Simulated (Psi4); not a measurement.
# SnH4S (Sn(SH)H3): HSE06/def2-TZVP (core potential)

What is the vertical ionisation energy of SnH4S (Sn(SH)H3) at HSE06/def2-TZVP (core potential)? 

The calculation is run with Psi4 1.11.

3 further runs of the same task are left out: 3 set aside as unsound or not needed.

### 1 The structure to begin with

SnH4S: 6 atoms, total charge 0, spin state singlet. SMILES: `[H][Sn]([H])([H])[SH]`. Geometry: a GFN2-xTB relaxation, a rough one for these elements and not checked as a minimum.

Bond lengths: Sn1–S2 2.389 Å, S2–H3 1.324 Å, Sn1–H4 1.663 Å, Sn1–H5 1.673 Å, Sn1–H6 1.676 Å. Angles: Sn1–S2–H3 95.6°, S2–Sn1–H4 106.7°, S2–Sn1–H5 110.6°, S2–Sn1–H6 110.3°, H4–Sn1–H5 110.1°, H4–Sn1–H6 110.0°, H5–Sn1–H6 109.1°.

### 2 Energy and forces at HSE06/def2-TZVP (core potential)

The input, calc.py:

```python
import psi4

psi4.set_memory('1600 MB')
psi4.set_num_threads(1)
psi4.set_output_file('run.log', False)

m = psi4.geometry("""
Sn     0.37854994    -0.02369717    -1.03477623
S      0.47929124     0.01632723     3.47847557
H     -2.00201365     0.12372037     3.77584287
H      3.36673606    -0.02573807    -2.00721040
H     -1.12172253     2.53331015    -2.13514486
H     -1.10084106    -2.62392252    -2.07716806
units au
symmetry c1
""")

options = {'basis': 'def2-TZVP', 'puream': True, 'e_convergence': 1e-09, 'd_convergence': 1e-08, 'scf_type': 'pk', 'dft_radial_points': 99, 'dft_spherical_points': 590}
psi4.set_options(options)

result, w = psi4.gradient('HSE06', return_wfn=True)
psi4.oeprop(w, 'LOWDIN_CHARGES', 'MAYER_INDICES', 'QUADRUPOLE')
print('gradient / Eh bohr^-1')
print(result.np.round(6))
print(f'energy = {w.energy():.10f} Eh')
for k, v in sorted(psi4.core.scalar_variables().items()):
    print(f'{k:45s} {v:18.10f}')
```

Started as:

```bash
$ python calc.py
```

run.log:

```text
[...]
    !!!  WARNING: ECP capability is in beta. Please check occupations closely.  !!!
[...]
  Running in c1 symmetry.
[...]
  Nuclear repulsion =  117.999332275862997
[...]
  Multiplicity = 1
[...]
  Nalpha       = 21
  Nbeta        = 21
[...]
    Number of basis functions: 111
[...]
 WARNING: Atomic UHF is not converging! Try casting from a smaller basis or call Rob at CCMST.
   -------------------------
[...]
   @RKS iter   1:  -614.54278348515254   -1.01682e+00   6.65733e-03 DIIS/ADIIS
[...]
   @RKS iter  11:  -614.78642442027228   -8.52651e-12   2.78802e-09 DIIS
[...]
    Orbital Energies [Eh]
    ---------------------
    Doubly Occupied:
       1A    -89.006768     2A     -7.979864     3A     -5.914375
       4A     -5.912041     5A     -5.907116     6A     -5.140611
       7A     -3.474290     8A     -3.471900     9A     -3.471424
      10A     -1.041028    11A     -1.039757    12A     -1.039218
      13A     -1.034198    14A     -1.034088    15A     -0.724853
      16A     -0.523610    17A     -0.404388    18A     -0.338566
      19A     -0.333997    20A     -0.309724    21A     -0.253312
[...]
  @RKS Final Energy:  -614.78642442027228
   => Energetics <=
    Nuclear Repulsion Energy =            117.9993322758629972
    One-Electron Energy =               -1164.0892072032172564
    Two-Electron Energy =                 466.1828603336390984
    DFT Exchange-Correlation Energy =     -34.8794098265571648
    Empirical Dispersion Energy =           0.0000000000000000
    VV10 Nonlocal Energy =                  0.0000000000000000
    Total Energy =                       -614.7864244202722830
[...]
  -Total Gradient:
     Atom            X                  Y                   Z
    ------   -----------------  -----------------  -----------------
       1        0.003686904002     0.000812258926    -0.002241782350
       2       -0.011721392079     0.000251428862    -0.004089755000
       3        0.010416969762    -0.000391979232     0.000000820629
       4       -0.012132255243    -0.000016684294     0.001880362985
       5        0.005100430021    -0.008658329172     0.002358494560
       6        0.004643670879     0.008003779482     0.002082519790
[...]
 Multipole Moments:
 ------------------------------------------------------------------------------------
     Multipole            Electronic (a.u.)      Nuclear  (a.u.)        Total (a.u.)
 ------------------------------------------------------------------------------------
 L = 1.  Multiply by 2.5417464519 to convert [e a0] to [Debye]
 Dipole X            :          0.6876153           -0.9838594           -0.2962440
 Dipole Y            :         -0.3569480            0.3700794            0.0131315
 Dipole Z            :        -35.0393057           34.5741489           -0.4651568
 Magnitude           :                                                    0.5516374
 L = 2.  Multiply by 1.3450342976 to convert [e a0^2] to [Debye ang]
 Quadrupole XX       :        -48.1998827           19.2074237          -28.9924590
 Quadrupole XY       :          0.1462108           -0.2772088           -0.1309980
[...]
```

Standard output:

```text
gradient / Eh bohr^-1
[[ 3.6870e-03  8.1200e-04 -2.2420e-03]
 [-1.1721e-02  2.5100e-04 -4.0900e-03]
 [ 1.0417e-02 -3.9200e-04  1.0000e-06]
 [-1.2132e-02 -1.7000e-05  1.8800e-03]
 [ 5.1000e-03 -8.6580e-03  2.3580e-03]
 [ 4.6440e-03  8.0040e-03  2.0830e-03]]
energy = -614.7864244203 Eh
CURRENT ENERGY                                   -614.7864244203
CURRENT REFERENCE ENERGY                         -614.7864244203
DD SOLVATION ENERGY                                 0.0000000000
DFT FUNCTIONAL TOTAL ENERGY                      -614.7864244203
DFT TOTAL ENERGY                                 -614.7864244203
DFT VV10 ENERGY                                     0.0000000000
DFT XC ENERGY                                     -34.8794098266
GRID ELECTRONS ALPHA                               20.9999996896
GRID ELECTRONS BETA                                20.9999996896
GRID ELECTRONS TOTAL                               41.9999993792
NUCLEAR REPULSION ENERGY                          117.9993322759
ONE-ELECTRON ENERGY                             -1164.0892072032
PCM POLARIZATION ENERGY                             0.0000000000
PE ENERGY                                           0.0000000000
SCF ITERATION ENERGY                             -614.7864244203
SCF ITERATIONS                                     11.0000000000
SCF TOTAL ENERGY                                 -614.7864244203
TWO-ELECTRON ENERGY                               466.1828603336
XC GRID RADIAL POINTS                              99.0000000000
XC GRID SPHERICAL POINTS                          590.0000000000
XC GRID TOTAL POINTS                           335089.0000000000
```

Run time: 49 s. Hardware: 1 thread of Intel Xeon 6975P-C (Granite Rapids), shared host; peak memory 0.79 GiB.

### 3 The doublet cation: the energy at UHSE06/def2-TZVP (core potential)

The input, input.dat:

```
memory 1600 mb

molecule {
  1 2
  Sn
  S 1 R2
  H 2 R3 1 A3
  H 1 R4 2 A4 3 D4
  H 1 R5 4 A5 2 D5
  H 1 R6 4 A6 5 D6

  R2 = 2.388999
  R3 = 1.323666
  A3 = 95.57177
  R4 = 1.662904
  A4 = 106.74721
  D4 = 177.46314
  R5 = 1.673398
  A5 = 110.12001
  D5 = 120.06126
  R6 = 1.676444
  A6 = 109.98053
  D6 = 120.29645
  units angstrom
  symmetry c1
}

set {
  basis                def2-TZVP
  reference            uks
  puream               true
  e_convergence        1e-09
  d_convergence        1e-08
  scf_type             pk
  dft_radial_points    99
  dft_spherical_points 590
  maxiter              200
}

result, w = energy('hse06', return_wfn=True)
```

Started as:

```bash
$ psi4 -n 1 input.dat output.dat
```

output.dat:

```text
[...]
    !!!  WARNING: ECP capability is in beta. Please check occupations closely.  !!!
[...]
  Running in c1 symmetry.
[...]
  Nuclear repulsion =  117.999327039931089
[...]
  Multiplicity = 2
[...]
  Nalpha       = 21
  Nbeta        = 20
[...]
    Number of basis functions: 111
[...]
 WARNING: Atomic UHF is not converging! Try casting from a smaller basis or call Rob at CCMST.
   -------------------------
[...]
   @UKS iter   1:  -614.22450761457105   -5.92237e-01   6.04231e-03 ADIIS/DIIS
[...]
   @UKS iter  14:  -614.43793912352226    9.20863e-12   4.86306e-09 DIIS
[...]
   @S^2 Observed:                7.571183372E-01
[...]
    Orbital Energies [Eh]
    ---------------------
    Alpha Occupied:
       1A    -89.327491     2A     -8.297310     3A     -6.238122
       4A     -6.227679     5A     -6.224431     6A     -5.352212
       7A     -3.688316     8A     -3.682535     9A     -3.681091
      10A     -1.255523    11A     -1.251831    12A     -1.250152
      13A     -1.243975    14A     -1.243869    15A     -1.025822
      16A     -0.740446    17A     -0.672105    18A     -0.591605
      19A     -0.571330    20A     -0.527662    21A     -0.525322
    Alpha Virtual:
      22A     -0.248352    23A     -0.219871    24A     -0.168782
      25A     -0.167786    26A     -0.161538    27A     -0.081557
[...]
  @UKS Final Energy:  -614.43793912352226
   => Energetics <=
    Nuclear Repulsion Energy =            117.9993270399310887
    One-Electron Energy =               -1153.7381284469042839
    Two-Electron Energy =                 455.9401623958714822
    DFT Exchange-Correlation Energy =     -34.6393001124206847
    Empirical Dispersion Energy =           0.0000000000000000
    VV10 Nonlocal Energy =                  0.0000000000000000
    Total Energy =                       -614.4379391235222556
[...]
 Multipole Moments:
 ------------------------------------------------------------------------------------
     Multipole            Electronic (a.u.)      Nuclear  (a.u.)        Total (a.u.)
 ------------------------------------------------------------------------------------
 L = 1.  Multiply by 2.5417464519 to convert [e a0] to [Debye]
 Dipole X            :         -0.0015049            0.0104417            0.0089368
 Dipole Y            :          1.2520461           -1.7562881           -0.5042420
 Dipole Z            :        -33.3370076           34.5455103            1.2085027
 Magnitude           :                                                    1.3095108
[...]
```

Run time: 47 s. Hardware: 1 thread of Intel Xeon 6975P-C (Granite Rapids), shared host; peak memory 0.79 GiB.

### 4 Outcome

At HSE06/def2-TZVP (core potential):

```
                                          quantity          value
                       singlet SnH4S: total energy  -614.78642 Eh
                      singlet SnH4S: dipole moment         1.40 D
                        singlet SnH4S: HOMO energy       -6.89 eV
                        singlet SnH4S: LUMO energy       -0.93 eV
                      singlet SnH4S: HOMO–LUMO gap        5.97 eV
           singlet SnH4S: largest force on an atom     0.639 eV/Å
                      doublet cation: total energy  -614.43794 Eh
doublet cation: HOMO energy (highest over α and β)      -14.19 eV
 doublet cation: LUMO energy (lowest over α and β)      -12.01 eV
                              doublet cation: ⟨S²⟩          0.757
vertical ionisation energy (to the doublet cation)       9.483 eV
```

Removing an electron at fixed nuclei costs 9.48 eV (915 kJ/mol). The largest force (singlet SnH4S) is 0.64 eV/Å: the shape isn't a stationary point for this species at this level. −ε(HOMO) before ionisation, 6.89 eV, is 2.59 eV below this ionisation energy.
